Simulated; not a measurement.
**BPd: optical response**

Aim: for BPd, find the equilibrium cell, relax to small forces and stress, compute the optical spectrum and derive Seebeck coefficients and conductivity over τ.

Computed with an electronic-structure code (DFT PBEsol, scalar-relativistic, plane waves, PAW, unless a step's input says otherwise).

### Step 1. The starting structure

Symmetry: Pm-3m, No. 221, cubic system. The conventional cell has a = 2.552 Å, b = 2.552 Å, c = 2.552 Å, α = 90.00°, β = 90.00°, γ = 90.00°. Around B (site symmetry m-3m) lie 8 Pd at 2.21 Å. Pd (site symmetry m-3m) is surrounded by 8 B at 2.21 Å.

As a file:

```
B Pd
1.0
     2.55203    0.00000    0.00000
     0.00000    2.55203    0.00000
     0.00000    0.00000    2.55203
B Pd
1 1
Direct
  0.50000 0.50000 0.50000
  0.00000 0.00000 0.00000
```

The cell was made up by rule, so the compound may not exist in this form.

### Step 2. A first look at the start

File input.yaml:

```yaml
crystal:
  lattice:
    - [2.5520278317, 0.0, 0.0]
    - [0.0, 2.5520278317, 0.0]
    - [0.0, 0.0, 2.5520278317]
  atoms:
    - { symbol: B, position: [0.5, 0.5, 0.5] }
    - { symbol: Pd, position: [0.0, 0.0, 0.0] }
basis:
  ecutwfc: 420
kpoints:
  mp_grid: { grid: [8, 8, 8] }
hamiltonian:
  xc: pbesol
scf:
  occupations: { method: gaussian, width: 0.1 }
output:
  forces: true
  stress: true
  eigenvalues: true
```

Standard output, cut to the lines that bear on the results:

```text
[...]
SCF converged after 6 iterations
Free energy (F): -7057.467496 eV
[...]
E sigma→0 (E₀):  -7057.463412 eV
Entropy (-TS):   -0.008169 eV (-4.084 meV/atom)
Fermi energy:    25.282546 eV
[...]
--- Forces (eV/Å), atoms counted from 1 ---
  atom   1  B      0.00000000     0.00000000     0.00000000
  atom   2  Pd    -0.00000000     0.00000000    -0.00000000
[...]
--- Stress (GPa, compression-positive) ---
       90.353294      -0.000000       0.000000
        0.000000      90.353294       0.000000
        0.000000       0.000000      90.353294
  P = ⅓ Tr σ = 90.3533 GPa (903.533 kbar)
--- Band table (eV; the first three rows and the last of 35) ---
  k-point 0: bands = ["-61.4710", "-27.0298", "-27.0298", "-27.0298", "10.2407", "16.8768", "16.8768", "22.0449", "22.0449", "22.0449", "27.1367", "27.1367", "27.1367", "40.3350", "41.0116"]
[...]
```

Run time: 0.75 s. Hardware: 1 thread of an Arm CPU, shared host; peak memory 0.25 GiB.

The probe gives pressure 90.4 GPa, largest force 0.00 eV/Å, gap on this mesh none (metal). With stress or forces this large, a rough relaxation on a coarse mesh goes ahead of the careful one.

[end of part 1 of 3]
